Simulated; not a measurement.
## Molecular dynamics of Li$_{3}$Sc$_{4}$Si$_{4}$O$_{16}$, charge -1

input.yaml

```yaml
accuracy: low
crystal:
  lattice:
    - [10.3072, 0.0, 0.0]
    - [0.0, 5.9006, 0.0]
    - [0.0, 0.0, 4.7611]
  atoms:
    - { symbol: Li, position: [-0.01441546, 0.48650683, -0.02717625] }
    - { symbol: Li, position: [0.49434841, 0.01464415, 0.51505272] }
    - { symbol: Li, position: [0.5020271, 0.50380673, 0.50040282] }
    - { symbol: Sc, position: [0.25940329, 0.74443338, 0.01436881] }
    - { symbol: Sc, position: [0.73721636, 0.24251115, 0.99339618] }
    - { symbol: Sc, position: [0.22965108, 0.25011967, 0.52825044] }
    - { symbol: Sc, position: [0.77662048, 0.73696158, 0.47499619] }
    - { symbol: Si, position: [0.08349616, 0.77899027, 0.57930829] }
    - { symbol: Si, position: [0.90878501, 0.2498463, 0.42392418] }
    - { symbol: Si, position: [0.41364915, 0.24564836, 0.07892235] }
    - { symbol: Si, position: [0.59101636, 0.76502923, 0.91055123] }
    - { symbol: O, position: [0.10170001, 0.77622548, 0.24846381] }
    - { symbol: O, position: [0.88892322, 0.25707191, 0.75853476] }
    - { symbol: O, position: [0.40062892, 0.22917144, 0.74319566] }
    - { symbol: O, position: [0.60304047, 0.76423686, 0.24260673] }
    - { symbol: O, position: [0.44603729, 0.74645879, 0.78896023] }
    - { symbol: O, position: [0.56301317, 0.26002084, 0.23300095] }
    - { symbol: O, position: [0.06176548, 0.2348536, 0.31226959] }
    - { symbol: O, position: [0.9365411, 0.76402901, 0.70136204] }
    - { symbol: O, position: [0.18007199, 0.96535316, 0.72687534] }
    - { symbol: O, position: [0.82775269, 0.45604592, 0.26348446] }
    - { symbol: O, position: [0.34238196, 0.0272508, 0.24098332] }
    - { symbol: O, position: [0.65838626, 0.52337812, 0.76190026] }
    - { symbol: O, position: [0.8207163, 0.02235103, 0.28309839] }
    - { symbol: O, position: [0.16845122, 0.54977601, 0.71276545] }
    - { symbol: O, position: [0.66913083, 0.9684021, 0.74901657] }
    - { symbol: O, position: [0.3365202, 0.45684585, 0.22042877] }
total_charge: -1
basis:
  ecutwfc: 420.0
kpoints:
  mp_grid: { grid: [1, 2, 2] }
hamiltonian:
  xc: pbesol
scf:
  occupations: { method: fermi_dirac, width: 0.05 }
  lower_state_search: "off"
md:
  timestep: 1.5
  n_steps: 130
  ensemble: nve
  temperature: 650.0
  initial_velocities: maxwell_boltzmann
  seed: 405164
```

Run as:

```bash
$ dft run input.yaml --threads 1 --pin off --max-ram 3072MiB --backend cpu --events-out ev --progress --plain --runs-dir out
```

It goes on from the last frame of an earlier run, with new velocities.

Output, in part (step lines):

```
md step     0: t =     0.00 fs  T =   650.0 K  F+E_penalty+E_count = -20545.47425725 eV  E_kin = 2.184494 eV  conserved = -20543.28976326 eV  (10 SCF iters)
md step     1: t =     1.50 fs  T =   654.1 K  F+E_penalty+E_count = -20545.48787249 eV  E_kin = 2.198326 eV  conserved = -20543.28954688 eV  (8 SCF iters)
md step     2: t =     3.00 fs  T =   642.5 K  F+E_penalty+E_count = -20545.44791199 eV  E_kin = 2.159449 eV  conserved = -20543.28846296 eV  (8 SCF iters)
md step     3: t =     4.50 fs  T =   619.9 K  F+E_penalty+E_count = -20545.36999910 eV  E_kin = 2.083191 eV  conserved = -20543.28680843 eV  (8 SCF iters)
md step     4: t =     6.00 fs  T =   593.3 K  F+E_penalty+E_count = -20545.27908831 eV  E_kin = 1.993983 eV  conserved = -20543.28510515 eV  (8 SCF iters)
md step     5: t =     7.50 fs  T =   570.4 K  F+E_penalty+E_count = -20545.20114951 eV  E_kin = 1.917116 eV  conserved = -20543.28403306 eV  (5 SCF iters)
md step     6: t =     9.00 fs  T =   556.0 K  F+E_penalty+E_count = -20545.15280873 eV  E_kin = 1.868743 eV  conserved = -20543.28406547 eV  (4 SCF iters)
md step     7: t =    10.50 fs  T =   550.3 K  F+E_penalty+E_count = -20545.13434323 eV  E_kin = 1.849267 eV  conserved = -20543.28507573 eV  (4 SCF iters)
[... lines left out ...]
md step   130: t =   195.00 fs  T =   539.5 K  F+E_penalty+E_count = -20545.09781314 eV  E_kin = 1.813028 eV  conserved = -20543.28478500 eV  (8 SCF iters)
```

The steps, from the saved trajectory:

```tsv
time (fs)	T (K)	potential energy less start (eV)	conserved less start (meV/atom)
0.0	650	0.000	0.00
6.0	593	0.195	0.17
12.0	549	0.343	0.12
18.0	509	0.478	0.12
24.0	498	0.518	0.26
30.0	644	0.021	0.00
36.0	627	0.082	0.13
42.0	575	0.257	0.14
48.0	558	0.311	0.08
54.0	555	0.324	0.18
60.0	582	0.230	0.02
66.0	528	0.417	0.20
72.0	548	0.346	0.06
78.0	530	0.410	0.19
84.0	552	0.330	0.01
90.0	524	0.429	0.26
96.0	638	0.038	-0.13
102.0	421	0.778	0.31
108.0	513	0.462	0.04
114.0	654	-0.014	-0.02
120.0	604	0.161	0.22
126.0	695	-0.151	0.04
132.0	687	-0.122	0.01
138.0	481	0.574	0.19
144.0	412	0.807	0.31
150.0	612	0.125	-0.06
156.0	596	0.185	0.13
162.0	546	0.352	0.12
168.0	548	0.346	0.11
174.0	502	0.500	0.07
180.0	463	0.636	0.31
186.0	716	-0.223	-0.10
192.0	676	-0.086	0.01
```

The run went to its last step. The conserved energy stayed within 0.43 meV per atom of its start (net change 0.18 meV per atom), so the integration is sound. A run of 0.2 ps of so small a system gives no equilibrium averages. Limits of this set-up: coarse k mesh, low accuracy level, charged cell in a uniform background, uncorrected.

Mean squared displacements from the first frame to the last, about the centre of mass: Li 0.10 Å², Sc 0.01 Å², Si 0.02 Å², O 0.03 Å².

Last frame:

```xyz
27
Lattice="10.3072 0.0000 0.0000 0.0000 5.9006 0.0000 0.0000 0.0000 4.7611" Properties=species:S:1:pos:R:3
Li -0.011 2.912 0.102
Li 5.465 0.254 2.430
Li 4.961 2.944 2.442
Sc 2.746 4.419 0.029
Sc 7.557 1.446 4.701
Sc 2.443 1.474 2.472
Sc 7.940 4.371 2.349
Si 0.869 4.366 2.683
Si 9.449 1.392 2.030
Si 4.236 1.500 0.347
Si 6.090 4.420 4.425
O 0.969 4.402 1.092
O 9.219 1.558 3.611
O 4.235 1.378 3.533
O 6.079 4.549 1.306
O 4.559 4.268 3.706
O 5.695 1.615 0.938
O 0.587 1.547 1.581
O 9.764 4.477 3.360
O 1.801 5.721 3.358
O 8.581 2.813 1.307
O 3.308 0.241 1.004
O 6.822 3.230 3.692
O 8.609 0.087 1.333
O 1.759 3.162 3.465
O 6.686 5.781 3.717
O 3.487 2.755 0.977
```

The run took 14 min on 1 thread of Arm Neoverse V1, with other jobs on the host, peak memory 0.64 GiB.
